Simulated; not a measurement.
# NbRh3: the cost of one run

Method: DFT PBE, scalar-relativistic, plane waves, PAW.

2 further runs of the same task are left out: 1 that didn't finish, 1 set aside as unsound or not needed.

## 1. The structure to begin with

Symmetry: Pm-3m, No. 221, cubic system. The conventional cell has a = 3.857 Å, b = 3.857 Å, c = 3.857 Å, α = 90.00°, β = 90.00°, γ = 90.00°. Around Nb (site symmetry m-3m) lie 12 Rh at 2.73 Å. Rh (site symmetry 4/mmm) has 4 Nb at 2.73 Å and 8 Rh at 2.73 Å as nearest neighbours.

Structure file:

```cif
data_structure
_symmetry_space_group_name_H-M 'Pm-3m'
_symmetry_Int_Tables_number 221
_cell_length_a 3.8570
_cell_length_b 3.8570
_cell_length_c 3.8570
_cell_angle_alpha 90.000
_cell_angle_beta 90.000
_cell_angle_gamma 90.000
_cell_volume 57.38
loop_
_atom_site_label
_atom_site_type_symbol
_atom_site_symmetry_multiplicity
_atom_site_Wyckoff_symbol
_atom_site_fract_x
_atom_site_fract_y
_atom_site_fract_z
_atom_site_occupancy
Nb1 Nb 1 a 0.00000 0.00000 0.00000 1
Rh1 Rh 3 c 0.00000 0.50000 0.50000 1
```

The structure comes from the Crystallography Open Database.

## 2. A change within the space group

Against the listed cell: strain xx, yy, zz, yz, xz, xy = +1.1, +1.1, +1.1, +0.0, +0.0, +0.0 %.

Contents of input.yaml:

```yaml
crystal:
  lattice:
    - [3.90112408, 0.0, 0.0]
    - [0.0, 3.90112408, 0.0]
    - [0.0, 0.0, 3.90112408]
  atoms:
    - { symbol: Nb, position: [0.0, 0.0, 0.0] }
    - { symbol: Rh, position: [0.0, 0.5, 0.5] }
    - { symbol: Rh, position: [0.5, 0.0, 0.5] }
    - { symbol: Rh, position: [0.5, 0.5, 0.0] }
basis:
  ecutwfc: 420
kpoints:
  mp_grid: { grid: [12, 12, 12] }
hamiltonian:
  xc: pbe
scf:
  occupations: { method: gaussian, width: 0.1 }
output:
  forces: true
  stress: true
  eigenvalues: true
```

Launch:

```console
> dft run input.yaml --threads 1 --pin off --max-ram 1331MiB --backend cpu --events-out ev --progress --plain --runs-dir out
```

**Question.** How long does this run take on 1 thread of an x86-64 CPU, shared host, and how much memory does it need?

About 18 s, with a peak of 0.44 GiB.
